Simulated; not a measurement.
# 120-atom supercell of corundum Al2O3 with displaced atoms, uniaxial strain -1.1 %

Aim: forces and frontier levels of a cell whose atoms are off their sites, by PBEsol, HSE06 and r²SCAN.

Method: density functional theory, PAW datasets, plane waves.

**1. The starting cell**

120 atoms (48 Al, 72 O); a = 9.548 Å, b = 9.548 Å, c = 12.870 Å, α = 90.00°, β = 90.00°, γ = 120.00°. All atoms were shaken off their sites by about 0.06 Å along each axis.

Steps to follow: (2) PBEsol single point at the single k point (¼, ¼, ¼), on 7 threads of Arm Neoverse-V2; (3) HSE06 single point at the single k point (¼, ¼, ¼), on 7 threads of Arm Neoverse-V2; (4) r²SCAN single point at the single k point (¼, ¼, ¼), on 7 threads of Arm Neoverse-V2.

**2. PBEsol on the given atoms**

Input file in.yaml:

```yaml
crystal:
  lattice:
    - [9.547862, 0.000000, 0.000000]
    - [-4.773931, 8.268691, 0.000000]
    - [0.000000, 0.000000, 12.870427]
  atoms:
    - { symbol: Al, position: [0.327240, 0.164927, 0.186820] }
    - { symbol: Al, position: [0.331161, 0.655708, 0.177922] }
    - { symbol: Al, position: [0.845264, 0.173048, 0.175864] }
    - { symbol: Al, position: [0.836178, 0.670654, 0.183587] }
    - { symbol: Al, position: [0.172942, 0.338325, 0.019351] }
    - { symbol: Al, position: [0.159267, 0.838075, 0.022798] }
    - { symbol: Al, position: [0.664714, 0.329153, 0.019206] }
    - { symbol: Al, position: [0.670793, 0.828062, 0.026231] }
    - { symbol: Al, position: [0.163656, 0.340689, 0.310767] }
    - { symbol: Al, position: [0.175828, 0.839911, 0.314929] }
    - { symbol: Al, position: [0.669910, 0.344195, 0.312445] }
    - { symbol: Al, position: [0.669043, 0.831256, 0.309868] }
    - { symbol: Al, position: [0.159441, 0.334038, 0.518687] }
    - { symbol: Al, position: [0.171053, 0.839027, 0.512700] }
    - { symbol: Al, position: [0.663797, 0.336989, 0.517347] }
    - { symbol: Al, position: [0.664821, 0.823332, 0.523247] }
    - { symbol: Al, position: [0.007708, 0.007341, 0.347287] }
    - { symbol: Al, position: [0.994900, 0.502850, 0.355488] }
    - { symbol: Al, position: [0.497576, 0.991885, 0.354908] }
    - { symbol: Al, position: [0.501953, 0.487059, 0.355216] }
    - { symbol: Al, position: [0.992429, 0.987855, 0.138641] }
    - { symbol: Al, position: [0.982025, 0.487592, 0.139652] }
    - { symbol: Al, position: [0.501240, 0.005029, 0.149894] }
    - { symbol: Al, position: [0.500323, 0.498045, 0.144401] }
    - { symbol: Al, position: [0.996911, 0.997529, 0.652914] }
    - { symbol: Al, position: [0.008712, 0.505050, 0.639699] }
    - { symbol: Al, position: [0.488549, 0.994201, 0.648878] }
    - { symbol: Al, position: [0.508473, 0.508426, 0.652794] }
    - { symbol: Al, position: [0.985513, 0.987280, 0.853243] }
    - { symbol: Al, position: [0.995992, 0.506043, 0.847854] }
    - { symbol: Al, position: [0.505836, 0.001012, 0.854116] }
    - { symbol: Al, position: [0.498895, 0.515312, 0.853823] }
    - { symbol: Al, position: [0.346568, 0.159601, 0.692453] }
    - { symbol: Al, position: [0.346000, 0.678045, 0.681983] }
    - { symbol: Al, position: [0.838814, 0.172052, 0.685530] }
    - { symbol: Al, position: [0.837017, 0.675388, 0.687505] }
    - { symbol: Al, position: [0.324187, 0.168280, 0.482943] }
    - { symbol: Al, position: [0.341648, 0.669595, 0.485192] }
    - { symbol: Al, position: [0.833392, 0.165659, 0.481384] }
    - { symbol: Al, position: [0.832284, 0.659792, 0.481322] }
    - { symbol: Al, position: [0.331495, 0.165014, 0.980473] }
    - { symbol: Al, position: [0.321691, 0.657754, 0.977833] }
    - { symbol: Al, position: [0.833465, 0.164832, 0.976228] }
    - { symbol: Al, position: [0.816551, 0.651306, 0.979508] }
    - { symbol: Al, position: [0.157200, 0.324414, 0.810690] }
    - { symbol: Al, position: [0.180869, 0.839091, 0.814737] }
    - { symbol: Al, position: [0.653425, 0.329565, 0.813503] }
    - { symbol: Al, position: [0.674815, 0.846289, 0.818355] }
    - { symbol: O, position: [0.156785, 0.003333, 0.251408] }
    - { symbol: O, position: [0.170241, 0.510740, 0.248835] }
    - { symbol: O, position: [0.641198, 0.993326, 0.249502] }
    - { symbol: O, position: [0.660589, 0.508754, 0.249896] }
    - { symbol: O, position: [0.329658, 0.014997, 0.089540] }
    - { symbol: O, position: [0.334953, 0.519875, 0.078398] }
    - { symbol: O, position: [0.836178, 0.012328, 0.069726] }
    - { symbol: O, position: [0.841898, 0.523347, 0.082666] }
    - { symbol: O, position: [0.001658, 0.153702, 0.251640] }
    - { symbol: O, position: [0.989503, 0.644659, 0.253271] }
    - { symbol: O, position: [0.492855, 0.146702, 0.236164] }
    - { symbol: O, position: [0.494450, 0.648441, 0.250506] }
    - { symbol: O, position: [0.345583, 0.343834, 0.251841] }
    - { symbol: O, position: [0.351662, 0.851118, 0.239569] }
    - { symbol: O, position: [0.848817, 0.363825, 0.243306] }
    - { symbol: O, position: [0.846809, 0.834616, 0.246568] }
    - { symbol: O, position: [0.174028, 0.170247, 0.085784] }
    - { symbol: O, position: [0.171865, 0.654677, 0.078583] }
    - { symbol: O, position: [0.693340, 0.180342, 0.081172] }
    - { symbol: O, position: [0.684253, 0.675804, 0.077513] }
    - { symbol: O, position: [0.182730, 0.006189, 0.579318] }
    - { symbol: O, position: [0.174293, 0.502604, 0.587694] }
    - { symbol: O, position: [0.682997, 0.017625, 0.585739] }
    - { symbol: O, position: [0.678498, 0.509553, 0.583751] }
    - { symbol: O, position: [0.169371, 0.173270, 0.419359] }
    - { symbol: O, position: [0.159613, 0.684152, 0.422663] }
    - { symbol: O, position: [0.672481, 0.181645, 0.408555] }
    - { symbol: O, position: [0.681049, 0.687679, 0.407981] }
    - { symbol: O, position: [0.023895, 0.341364, 0.421951] }
    - { symbol: O, position: [0.003543, 0.823181, 0.415354] }
    - { symbol: O, position: [0.520554, 0.336520, 0.418894] }
    - { symbol: O, position: [0.500343, 0.826989, 0.419546] }
    - { symbol: O, position: [0.008110, 0.175826, 0.915248] }
    - { symbol: O, position: [0.013422, 0.688503, 0.916219] }
    - { symbol: O, position: [0.517694, 0.172454, 0.923037] }
    - { symbol: O, position: [0.500179, 0.663873, 0.916200] }
    - { symbol: O, position: [0.003160, 0.332961, 0.751323] }
    - { symbol: O, position: [0.003630, 0.839806, 0.743082] }
    - { symbol: O, position: [0.507824, 0.345478, 0.754130] }
    - { symbol: O, position: [0.498026, 0.844164, 0.754039] }
    - { symbol: O, position: [0.486669, 0.310550, 0.092538] }
    - { symbol: O, position: [0.494299, 0.819374, 0.089518] }
    - { symbol: O, position: [0.999072, 0.330762, 0.069698] }
    - { symbol: O, position: [0.991645, 0.805123, 0.087245] }
    - { symbol: O, position: [0.487904, 0.157351, 0.576623] }
    - { symbol: O, position: [0.498616, 0.671011, 0.581536] }
    - { symbol: O, position: [0.984844, 0.164197, 0.586376] }
    - { symbol: O, position: [0.990069, 0.670165, 0.590844] }
    - { symbol: O, position: [0.338026, 0.319875, 0.583601] }
    - { symbol: O, position: [0.323087, 0.813504, 0.590599] }
    - { symbol: O, position: [0.835132, 0.319453, 0.590696] }
    - { symbol: O, position: [0.828890, 0.808638, 0.582806] }
    - { symbol: O, position: [0.316868, 0.489803, 0.412340] }
    - { symbol: O, position: [0.313477, 0.974678, 0.418236] }
    - { symbol: O, position: [0.818590, 0.479122, 0.407542] }
    - { symbol: O, position: [0.817912, 0.990850, 0.411099] }
    - { symbol: O, position: [0.326544, 0.337783, 0.924192] }
    - { symbol: O, position: [0.316149, 0.830020, 0.915116] }
    - { symbol: O, position: [0.816396, 0.340540, 0.915026] }
    - { symbol: O, position: [0.815466, 0.825117, 0.910259] }
    - { symbol: O, position: [0.340780, 0.989301, 0.745843] }
    - { symbol: O, position: [0.349314, 0.510988, 0.755979] }
    - { symbol: O, position: [0.849127, 0.012751, 0.747983] }
    - { symbol: O, position: [0.842843, 0.488234, 0.745714] }
    - { symbol: O, position: [0.159477, 0.156062, 0.748810] }
    - { symbol: O, position: [0.153918, 0.657403, 0.741646] }
    - { symbol: O, position: [0.650609, 0.151552, 0.751744] }
    - { symbol: O, position: [0.650452, 0.659430, 0.744863] }
    - { symbol: O, position: [0.171835, 0.484347, 0.915111] }
    - { symbol: O, position: [0.173719, 0.996851, 0.921478] }
    - { symbol: O, position: [0.666942, 0.485986, 0.914484] }
    - { symbol: O, position: [0.657745, 0.983685, 0.913903] }
  symmetry: { detect: false }
kpoints:
  mp_grid: { grid: [1, 1, 1], shift: [0.25, 0.25, 0.25] }
hamiltonian:
  xc: pbesol
scf:
  occupations: { method: fermi_dirac, width: 0.01 }
output:
  forces: true
  eigenvalues: true
  stress: true
  populations: true
  eigenstates: { kpoints: [[0.25, 0.25, 0.25]], e_range: [-6.0, 6.0], localisation: true }
```

The run is started by

```bash
$ dft run in.yaml --threads 7 --pin off --max-ram 13300MiB --runs-dir r --events-out ev --progress --plain
```

Only the run's report was kept, not its log:

```
                   item             value
            plane waves             19855
               k points                 1
                  bands               408
              electrons               576
         SCF iterations                 8
       free energy (eV)       -65733.5651
E at zero smearing (eV)       -65733.5651
      Fermi energy (eV)            11.312
   largest force (eV/Å)  5.427 on atom 84
         pressure (GPa)              6.88
```

It took 60 s on 7 threads of Arm Neoverse-V2, shared host; peak memory 3.5 GiB.

Top filled level 8.115 eV, lowest empty level 14.509 eV: 6.39 eV apart at the single k point (¼, ¼, ¼).

The states next to the gap (eigenstates.tsv), from the top filled level:

```
level (eV)  spin  filling  atoms sharing it  main element  its share  largest atom
     -0.32  both     2.00              22.1             O       0.93    O60 (0.14)
     -0.30  both     2.00              31.1             O       0.93             –
     -0.26  both     2.00              30.6             O       0.93             –
     -0.19  both     2.00              25.1             O       0.93             –
     -0.13  both     2.00              17.8             O       0.93    O62 (0.18)
     -0.04  both     2.00              15.9             O       0.94    O62 (0.14)
      0.00  both     2.00               8.2             O       0.94    O58 (0.25)
      6.39  both     0.00              80.1             O       0.65             –
```

Forces on the displaced atoms, rms: Al 2.62, O 2.32 eV/Å; the largest is 5.43 eV/Å.

**3. HSE06 single point**

Edit in.yaml of step 2 so:

```diff
@@ -130,3 +130,3 @@
 hamiltonian:
-  xc: pbesol
+  xc: hse06
 scf:
@@ -136,3 +136,2 @@
   eigenvalues: true
-  stress: true
   populations: true
```

The run is started by

```bash
$ dft run in.yaml --threads 7 --pin off --max-ram 13300MiB --runs-dir r --events-out ev --progress --plain
```

The log of this run was not kept. Its report gave:

```
                   item             value
            plane waves             19855
               k points                 1
                  bands               408
              electrons               576
         SCF iterations                13
   outer exchange loops                 2
       free energy (eV)       -66838.9790
E at zero smearing (eV)       -66838.9790
      Fermi energy (eV)            11.131
   largest force (eV/Å)  5.468 on atom 84
```

It took 12 min on 7 threads of Arm Neoverse-V2, shared host; peak memory 7.5 GiB.

Top filled level 6.951 eV, lowest empty level 15.312 eV: 8.36 eV apart at the single k point (¼, ¼, ¼).

The states next to the gap (eigenstates.tsv), from the top filled level:

```
level (eV)  spin  filling  atoms sharing it  main element  its share  largest atom
     -0.34  both     2.00              22.1             O       0.93    O60 (0.14)
     -0.32  both     2.00              29.6             O       0.94             –
     -0.27  both     2.00              30.4             O       0.94             –
     -0.21  both     2.00              24.9             O       0.94             –
     -0.13  both     2.00              18.0             O       0.93    O62 (0.17)
     -0.04  both     2.00              15.9             O       0.94    O62 (0.14)
      0.00  both     2.00               8.5             O       0.94    O58 (0.25)
      8.36  both     0.00              77.7             O       0.64             –
```

Root-mean-square force by element: Al 2.66, O 2.41 eV/Å; the largest is 5.47 eV/Å.

Against PBEsol, the force components have a slope of 1.027 and differ by 0.068 eV/Å rms.

**4. r²SCAN on the same atoms**

Edit in.yaml of step 3 so:

```diff
@@ -130,3 +130,3 @@
 hamiltonian:
-  xc: hse06
+  xc: r2scan
 scf:
```

The run is started by

```bash
$ dft run in.yaml --threads 7 --pin off --max-ram 13300MiB --runs-dir r --events-out ev --progress --plain
```

The log of this run was not kept. Its report gave:

```
                   item             value
            plane waves             25757
               k points                 1
                  bands               408
              electrons               576
         SCF iterations                 9
       free energy (eV)       -67074.4454
E at zero smearing (eV)       -67074.4454
      Fermi energy (eV)            11.525
   largest force (eV/Å)  5.498 on atom 84
```

Run time: 2.8 min. Hardware: 7 threads of Arm Neoverse-V2, shared host; peak memory 5.5 GiB.

Top filled level 7.857 eV, lowest empty level 15.193 eV: 7.34 eV apart at the single k point (¼, ¼, ¼).

The states next to the gap (eigenstates.tsv), from the top filled level:

```
level (eV)  spin  filling  atoms sharing it  main element  its share  largest atom
     -0.33  both     2.00              21.1             O       0.93    O60 (0.14)
     -0.31  both     2.00              31.2             O       0.94             –
     -0.27  both     2.00              26.3             O       0.93    O58 (0.11)
     -0.20  both     2.00              24.5             O       0.94             –
     -0.14  both     2.00              14.9             O       0.93    O62 (0.20)
     -0.04  both     2.00              14.8             O       0.94    O62 (0.15)
      0.00  both     2.00               7.6             O       0.94    O58 (0.27)
      7.34  both     0.00              77.1             O       0.64             –
```

Root-mean-square force by element: Al 2.68, O 2.42 eV/Å; the largest is 5.50 eV/Å.

Against PBEsol, the force components have a slope of 1.033 and differ by 0.068 eV/Å rms.

**5. Outcome**

| level | time | top filled to lowest empty (eV) | pressure (GPa) | force change (eV/Å rms) |
| --- | --- | --- | --- | --- |
| PBEsol | 60 s (7 CPU threads) | 6.39 | 6.88 | 0 |
| HSE06 | 12 min (7 CPU threads) | 8.36 | - | 0.068 |
| r²SCAN | 2.8 min (7 CPU threads) | 7.34 | - | 0.068 |

At the same k points, PBEsol gives a spacing 1.97 eV smaller and r²SCAN gives a spacing 1.03 eV smaller than the 8.36 eV of HSE06. Exact exchange costs time: HSE06 ran about 12 times as long as PBEsol on the same kind of device. HSE06 forces are 3 % stiffer than those of PBEsol by the slope, and differ by 0.07 eV/Å rms. With one k point the spacing samples only the states that fold onto it, so it can exceed the gap over the zone.
